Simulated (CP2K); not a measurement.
# CH4ClGeO (SMILES [CH3][Ge]([OH])[Cl]): GFN1-xTB

What is the vertical ionisation energy of CH4ClGeO at GFN1-xTB? 

The results are computed with CP2K 2026.2.

3 further runs of the same task are left out: 3 that didn't finish.

### Step 1. Starting point

CH4ClGeO: 8 atoms, total charge 0, spin state doublet. As SMILES, `[CH3][Ge]([OH])[Cl]`. Geometry: relaxed at PBE0-D4/def2-TZVP. This is one conformer, not always the lowest.

Bond lengths: C1–Ge2 1.958 Å, Ge2–O3 1.780 Å, Ge2–Cl4 2.184 Å, C1–H5 1.090 Å, C1–H6 1.092 Å, C1–H7 1.089 Å, O3–H8 0.961 Å. Angles: C1–Ge2–O3 104.8°, C1–Ge2–Cl4 109.0°, O3–Ge2–Cl4 106.9°, Ge2–C1–H5 109.2°, Ge2–C1–H6 107.2°, Ge2–C1–H7 109.9°, Ge2–O3–H8 113.2°, H5–C1–H6 110.0°, H5–C1–H7 110.2°, H6–C1–H7 110.2°.

### Step 2. The energy at GFN1-xTB

Contents of molecule.xyz:

```xyz
8

C      0.070000     1.235100    -0.045900
Ge    -0.661500    -0.553500     0.272700
O      0.714600    -1.504600     0.880000
Cl    -1.247100    -1.432100    -1.639400
H      0.419500     1.652400     0.898100
H      0.906900     1.122600    -0.737600
H     -0.694800     1.876200    -0.480900
H      0.584600    -2.453200     0.797100
```

Contents of gas.inp:

```
&GLOBAL
    PROJECT_NAME gas
    RUN_TYPE ENERGY
    PRINT_LEVEL MEDIUM
&END GLOBAL

&FORCE_EVAL
    METHOD Quickstep
    &DFT
        CHARGE 0
        MULTIPLICITY 2
        LSD T
        &QS
            METHOD XTB
            EPS_DEFAULT 1.0E-10
            &XTB
                GFN_TYPE 1
                CHECK_ATOMIC_CHARGES F
            &END XTB
        &END QS
        # cluster boundary conditions
        &POISSON
            PERIODIC NONE
            POISSON_SOLVER ANALYTIC
        &END POISSON
        &SCF
            SCF_GUESS ATOMIC
            EPS_SCF 1.0E-06
            MAX_SCF 40
            &OT ON
                MINIMIZER CG
                PRECONDITIONER FULL_SINGLE_INVERSE
            &END OT
            &OUTER_SCF
                EPS_SCF 1.0E-06
                MAX_SCF 10
            &END OUTER_SCF
        &END SCF
        # extra output
        &PRINT
            &MOMENTS
                PERIODIC F
                REFERENCE COM
                MAX_MOMENT 1
            &END MOMENTS
            &MO_CUBES
                NLUMO 3
                NHOMO -1
                WRITE_CUBE F
            &END MO_CUBES
            &HIRSHFELD OFF
            &END HIRSHFELD
        &END PRINT
    &END DFT
    # atoms, cell and kinds
    &SUBSYS
        # box in angstrom
        &CELL
            ABC [angstrom] 12.2 14.3 12.5
            PERIODIC NONE
        &END CELL
        &TOPOLOGY
            COORD_FILE_NAME molecule.xyz
            COORD_FILE_FORMAT XYZ
            &CENTER_COORDINATES
            &END CENTER_COORDINATES
        &END TOPOLOGY
    &END SUBSYS
&END FORCE_EVAL
```

Command:

```sh
$ OMP_NUM_THREADS=1 cp2k.psmp -i gas.inp -o gas.out
```

Standard output:

```text
CP2K| version string:                                       CP2K version 2026.2
[...]
 GLOBAL| Method name                                                        CP2K
[...]
 GLOBAL| Run type                                                         ENERGY
[...]
                             - Atoms:                                          8
[...]
                             - Spherical basis functions:                     34
[...]
 Number of electrons:                                                         13
[...]
     1 OT CG       0.80E-01    0.0     0.12303251       -14.5881920965 -1.46E+01
[...]
    27 OT CG       0.17E+00    0.0     0.00000076       -14.9032980471 -1.10E-10
  *** SCF run converged in    27 steps ***
[...]
 TB_DIPOLE| Moment [Debye]         -1.17112938       0.56827707       0.74425780
 TB_DIPOLE| Derivative [a.u.]       0.00000000       0.00000000       0.00000000
[...]
 ENERGY| Total FORCE_EVAL ( QS ) energy [hartree]            -14.903298047136429
[...]
```

Wall time 0.68 s (1 thread of Arm Neoverse V2, shared host).

### Step 3. The singlet cation, same level

molecule.xyz is that of step 2.

Contents of qs.inp:

```
&GLOBAL
    PROJECT qs
    RUN_TYPE ENERGY
    PRINT_LEVEL MEDIUM
&END GLOBAL
&FORCE_EVAL
    METHOD QS
    &DFT
        CHARGE 1
        &QS
            METHOD XTB
            EPS_DEFAULT 1.0E-10
            &XTB
                GFN_TYPE 1
                CHECK_ATOMIC_CHARGES F
            &END XTB
        &END QS
        &POISSON
            PERIODIC NONE
            POISSON_SOLVER ANALYTIC
        &END POISSON
        &SCF
            SCF_GUESS ATOMIC
            EPS_SCF 1.0E-06
            MAX_SCF 40
            &OT
                MINIMIZER CG
                PRECONDITIONER FULL_SINGLE_INVERSE
            &END OT
            &OUTER_SCF
                EPS_SCF 1.0E-06
                MAX_SCF 10
            &END OUTER_SCF
        &END SCF
        &PRINT
            &MOMENTS
                PERIODIC F
                REFERENCE COM
                MAX_MOMENT 1
            &END MOMENTS
            &MO_CUBES
                NLUMO 3
                NHOMO -1
                WRITE_CUBE F
            &END MO_CUBES
            &HIRSHFELD OFF
            &END HIRSHFELD
        &END PRINT
    &END DFT
    &SUBSYS
        &CELL
            ABC 12.2 14.3 12.5
            PERIODIC NONE
        &END CELL
        &TOPOLOGY
            COORD_FILE_NAME molecule.xyz
            COORD_FILE_FORMAT XYZ
            &CENTER_COORDINATES
            &END CENTER_COORDINATES
        &END TOPOLOGY
    &END SUBSYS
&END FORCE_EVAL
```

Command:

```sh
$ OMP_NUM_THREADS=1 cp2k.psmp qs.inp > qs.out
```

Standard output:

```text
CP2K| version string:                                       CP2K version 2026.2
[...]
 GLOBAL| Method name                                                        CP2K
[...]
 GLOBAL| Run type                                                         ENERGY
[...]
                             - Atoms:                                          8
[...]
                             - Spherical basis functions:                     34
[...]
 Number of electrons:                                                         24
[...]
     1 OT CG       0.80E-01    0.0     0.44126514       -13.6826711847 -1.37E+01
[...]
    35 OT CG       0.86E-01    0.0     0.00000081       -14.4496700578 -2.69E-11
  *** SCF run converged in    35 steps ***
[...]
 TB_DIPOLE| Moment [Debye]         -0.62446621       1.63479597      -0.09996695
 TB_DIPOLE| Derivative [a.u.]       0.00000000       0.00000000       0.00000000
[...]
 ENERGY| Total FORCE_EVAL ( QS ) energy [hartree]            -14.449670057767735
[...]
```

Run time: 0.58 s. Hardware: 1 thread of Arm Neoverse V2, shared host.

### Step 4. Outcome

At GFN1-xTB:

```
                                                   quantity         value
                             doublet CH4ClGeO: total energy  -14.90330 Eh
doublet CH4ClGeO: dipole moment (from atomic charges alone)        1.50 D
       doublet CH4ClGeO: HOMO energy (highest over α and β)      -9.44 eV
                        doublet CH4ClGeO: dispersion energy  -6.60 kJ/mol
                               singlet cation: total energy  -14.44967 Eh
                                singlet cation: HOMO energy     -17.83 eV
                          singlet cation: dispersion energy  -6.60 kJ/mol
         vertical ionisation energy (to the singlet cation)     12.344 eV
```

The vertical ionisation energy comes to 12.34 eV (1191 kJ/mol). Only the singlet of the ionised species was computed; a triplet could lie lower. No empirical shift is applied, and without it xTB methods put this difference several eV too high. The dipole (doublet CH4ClGeO) comes from point charges on the atoms alone, without atomic dipoles, so it is partial.
